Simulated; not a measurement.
# C₂H₇NOSn: an energy map over angle C1–N2–Sn3 and dihedral C1–N2–Sn3–C4, part 2 of 2

How does the energy of C₂H₇NOSn, SMILES C[NH][SnH2][CH]=O change over two coordinates at once? A grid of runs gives the map.

RKS PBE-D4/def2-SVP.

## 6. Grid point (103.1°, 36°)

input.yaml

```yaml
crystal:
  periodic: [false, false, false]
  atoms:
    - { symbol: C, position_ang: [-1.37449, 0.717914, -0.105455] }
    - { symbol: "N", position_ang: [-1.128819, -0.719465, -0.199868] }
    - { symbol: Sn, position_ang: [0.714745, -0.940312, 0.708449] }
    - { symbol: C, position_ang: [0.889506, 0.510716, 2.442596] }
    - { symbol: O, position_ang: [-0.034334, 1.241085, 2.72175] }
    - { symbol: H, position_ang: [-2.414566, 0.951804, -0.425706] }
    - { symbol: H, position_ang: [-1.296542, 1.044514, 0.954091] }
    - { symbol: H, position_ang: [-0.685924, 1.366424, -0.698427] }
    - { symbol: H, position_ang: [-1.132828, -1.176159, -1.120374] }
    - { symbol: H, position_ang: [1.91022, -0.661595, -0.5177] }
    - { symbol: H, position_ang: [0.78418, -2.577374, 1.282112] }
    - { symbol: H, position_ang: [1.854183, 0.539454, 3.048924] }
basis:
  gaussian: { orbitals: def2-SVP }
hamiltonian:
  xc: pbe
  dispersion: d4
output:
  forces: true
```

The run is started by

```
$ dft run input.yaml --threads 1 --pin off --max-ram 2560MiB --backend cpu --events-out ev --progress --plain --runs-dir out
```

Standard output, cut to the lines that bear on the results:

```text
Warning: RAYON_NUM_THREADS=1 ignored (pool sized by the plan → 1); use --threads N
[...]
Functional definition: PBE
[...]
1328 factors; their error is unknown
[...]
mean field -11543.23555123 eV, -424.2060822215 hartree, gradient 3.2e-5 eV, S^2 0.000000; 0 other end points of the search recorded, 0 dependent functions left out
[...]
reference -11543.23559209 eV, -424.2060837234 hartree; 28, 28 occupied and 89, 89 virtual orbitals, 1328 factors
Total energy: -11543.49319823 eV, -424.2155505741 hartree
Atom 0 at    -1.374490     0.717914    -0.105455 Å, force    -0.730532     0.038987    -0.662038 eV/Å
Atom 1 at    -1.128819    -0.719465    -0.199868 Å, force     0.364270    -0.137041     1.105082 eV/Å
Atom 2 at     0.714745    -0.940312     0.708449 Å, force     0.265655    -0.724751    -0.016571 eV/Å
Atom 3 at     0.889506     0.510716     2.442596 Å, force    -0.238119     0.035728    -0.162765 eV/Å
Atom 4 at    -0.034334     1.241085     2.721750 Å, force     0.201438     0.048771     0.250124 eV/Å
Atom 5 at    -2.414566     0.951804    -0.425706 Å, force     0.007650     0.136956    -0.070766 eV/Å
Atom 6 at    -1.296542     1.044514     0.954091 Å, force    -0.052416    -0.081041    -0.129114 eV/Å
Atom 7 at    -0.685924     1.366424    -0.698427 Å, force    -0.008611     0.183951    -0.121321 eV/Å
Atom 8 at    -1.132828    -1.176159    -1.120374 Å, force    -0.156634     0.523362    -0.183479 eV/Å
Atom 9 at     1.910220    -0.661595    -0.517700 Å, force     0.295530     0.056606     0.033250 eV/Å
Atom 10 at     0.784180    -2.577374     1.282112 Å, force     0.137592     0.004567     0.058403 eV/Å
Atom 11 at     1.854183     0.539454     3.048924 Å, force    -0.085823    -0.086096    -0.100807 eV/Å
Dipole moment:     0.374509    -0.057995    -0.111769 e Å
```

Run time: 2.9 s. Hardware: 1 thread of Intel Xeon 6975P-C (Granite Rapids), shared host; peak memory 0.16 GiB.

On the map this point reads 6.5 kcal/mol.

## 7. The map

225 points were computed. Energies in kcal/mol, from the relaxed molecule at the same level:

| dihedral C1–N2–Sn3–C4 (°) ↓, angle C1–N2–Sn3 (°) → | 83.1 | 88.1 | 93.1 | 98.1 | 103.1 | 108.1 | 113.1 | 118.1 | 123.1 | 128.1 | 133.1 | 138.1 | 143.1 | 148.1 | 153.1 |
| --- | --- | --- | --- | --- | --- | --- | --- | --- | --- | --- | --- | --- | --- | --- | --- |
| 156 | 34.9 | 24.1 | 16.3 | 10.9 | 7.1 | 4.6 | 3.2 | 2.8 | 3.1 | 4.2 | 6.0 | 8.5 | 11.7 | 15.4 | 19.7 |
| 132 | 38.8 | 26.8 | 18.2 | 12.2 | 7.9 | 5.1 | 3.5 | 2.9 | 3.1 | 4.1 | 5.9 | 8.4 | 11.5 | 15.2 | 19.5 |
| 108 | 36.2 | 24.9 | 16.8 | 11.1 | 7.1 | 4.5 | 3.0 | 2.4 | 2.7 | 3.8 | 5.7 | 8.2 | 11.4 | 15.2 | 19.6 |
| 84 | 31.1 | 21.2 | 14.2 | 9.3 | 5.8 | 3.6 | 2.3 | 2.0 | 2.4 | 3.6 | 5.5 | 8.1 | 11.4 | 15.3 | 19.7 |
| 60 | 29.1 | 19.8 | 13.3 | 8.6 | 5.3 | 3.2 | 2.1 | 1.8 | 2.3 | 3.5 | 5.5 | 8.2 | 11.4 | 15.3 | 19.8 |
| 36 | 34.3 | 23.6 | 15.9 | 10.4 | 6.5 | 3.9 | 2.4 | 1.9 | 2.3 | 3.5 | 5.4 | 8.1 | 11.3 | 15.2 | 19.7 |
| 12 | 40.9 | 29.1 | 20.1 | 13.4 | 8.5 | 5.1 | 3.1 | 2.2 | 2.3 | 3.3 | 5.2 | 7.7 | 10.9 | 14.8 | 19.2 |
| −12 | 40.7 | 28.6 | 19.4 | 12.6 | 7.7 | 4.4 | 2.3 | 1.5 | 1.6 | 2.6 | 4.4 | 7.0 | 10.2 | 14.1 | 18.5 |
| −36 | 33.2 | 22.5 | 14.7 | 9.1 | 5.0 | 2.4 | 0.8 | 0.3 | 0.6 | 1.8 | 3.7 | 6.3 | 9.6 | 13.5 | 17.9 |
| −60 | 29.2 | 19.6 | 12.6 | 7.7 | 4.1 | 1.8 | 0.5 | 0.1 | 0.5 | 1.7 | 3.6 | 6.2 | 9.5 | 13.4 | 17.9 |
| −84 | 34.1 | 23.1 | 15.1 | 9.5 | 5.5 | 2.9 | 1.4 | 0.8 | 1.1 | 2.2 | 4.1 | 6.7 | 9.9 | 13.8 | 18.3 |
| −108 | 37.7 | 25.5 | 16.9 | 10.7 | 6.5 | 3.6 | 2.0 | 1.4 | 1.7 | 2.8 | 4.7 | 7.3 | 10.5 | 14.4 | 18.9 |
| −132 | 34.6 | 23.4 | 15.4 | 9.8 | 5.9 | 3.4 | 2.0 | 1.6 | 2.0 | 3.2 | 5.2 | 7.8 | 11.1 | 15.0 | 19.5 |
| −156 | 29.9 | 20.1 | 13.3 | 8.5 | 5.2 | 3.1 | 2.0 | 1.8 | 2.4 | 3.7 | 5.7 | 8.3 | 11.6 | 15.5 | 19.9 |
| −180 | 29.8 | 20.3 | 13.6 | 8.9 | 5.7 | 3.6 | 2.5 | 2.3 | 2.8 | 4.0 | 6.0 | 8.6 | 11.8 | 15.6 | 19.9 |

The largest force on an atom (eV/Å) at each point:

```csv
"dihedral C1–N2–Sn3–C4 (°) ↓, angle C1–N2–Sn3 (°) →",83.1,88.1,93.1,98.1,103.1,108.1,113.1,118.1,123.1,128.1,133.1,138.1,143.1,148.1,153.1
156,3.42,2.61,1.97,1.51,1.17,0.81,0.45,0.39,0.44,0.74,1.07,1.37,1.64,1.92,2.23
132,3.65,2.80,2.11,1.56,1.14,0.78,0.41,0.39,0.43,0.75,1.10,1.42,1.69,1.94,2.25
108,3.68,2.82,2.13,1.57,1.10,0.72,0.39,0.40,0.46,0.82,1.17,1.49,1.77,2.01,2.26
84,3.44,2.64,2.01,1.49,1.11,0.75,0.40,0.41,0.47,0.80,1.14,1.46,1.73,1.96,2.26
60,3.03,2.34,1.80,1.51,1.18,0.84,0.51,0.37,0.45,0.75,1.07,1.36,1.65,1.95,2.25
36,2.90,2.30,1.81,1.47,1.17,0.85,0.54,0.33,0.44,0.75,1.05,1.35,1.65,1.95,2.25
12,3.18,2.53,2.01,1.55,1.13,0.74,0.41,0.25,0.43,0.75,1.08,1.38,1.66,1.97,2.27
−12,3.46,2.79,2.23,1.72,1.25,0.82,0.41,0.15,0.44,0.81,1.16,1.48,1.76,1.99,2.26
−36,3.20,2.62,2.11,1.64,1.20,0.79,0.40,0.06,0.43,0.80,1.15,1.47,1.76,1.99,2.25
−60,3.16,2.49,1.94,1.48,1.14,0.78,0.41,0.04,0.37,0.74,1.08,1.40,1.68,1.93,2.23
−84,3.50,2.69,2.05,1.53,1.17,0.81,0.43,0.11,0.38,0.72,1.07,1.38,1.66,1.92,2.22
−108,3.71,2.84,2.15,1.57,1.09,0.71,0.33,0.12,0.44,0.81,1.16,1.47,1.75,1.98,2.22
−132,3.61,2.75,2.07,1.51,1.04,0.64,0.31,0.20,0.56,0.93,1.28,1.59,1.86,2.08,2.24
−156,3.38,2.57,1.94,1.43,1.00,0.63,0.34,0.31,0.59,0.95,1.28,1.59,1.85,2.06,2.21
−180,3.23,2.46,1.87,1.40,1.07,0.71,0.37,0.38,0.50,0.84,1.17,1.46,1.72,1.92,2.21
```

Energy (kcal/mol) at eleven even steps along the easiest path on the interpolated surface, from (118.1°, −60°): 0.0, 1.3, 2.2, 1.8, 2.1, 2.8, 2.6, 1.9, 1.6, 1.0, 0.0.

## 8. Summary of results

What follows sums up all 2 parts.

```
                       quantity                                                                       value
                   lowest point                                               (118.1°, −60°), 0.09 kcal/mol
         highest computed point                                (83.1°, 12°), 40.8 kcal/mol above the lowest
largest force on an atom (eV/Å)  0.04 at (118.1°, −60°) to 3.71 at (83.1°, −108°); 0.04 at the lowest point
        time for the whole task                                             14 min on 1 thread, shared host
```

The lowest computed point is at (118.1°, −60°), 0.09 kcal/mol from the relaxed molecule at the same level. The highest computed point, (83.1°, 12°), lies 40.8 kcal/mol above the lowest. On the interpolated surface the easiest way out of the lowest well to its copy in the next cell or period passes a barrier of about 2.9 kcal/mol. Round the minimum the two coordinates are nearly uncoupled.
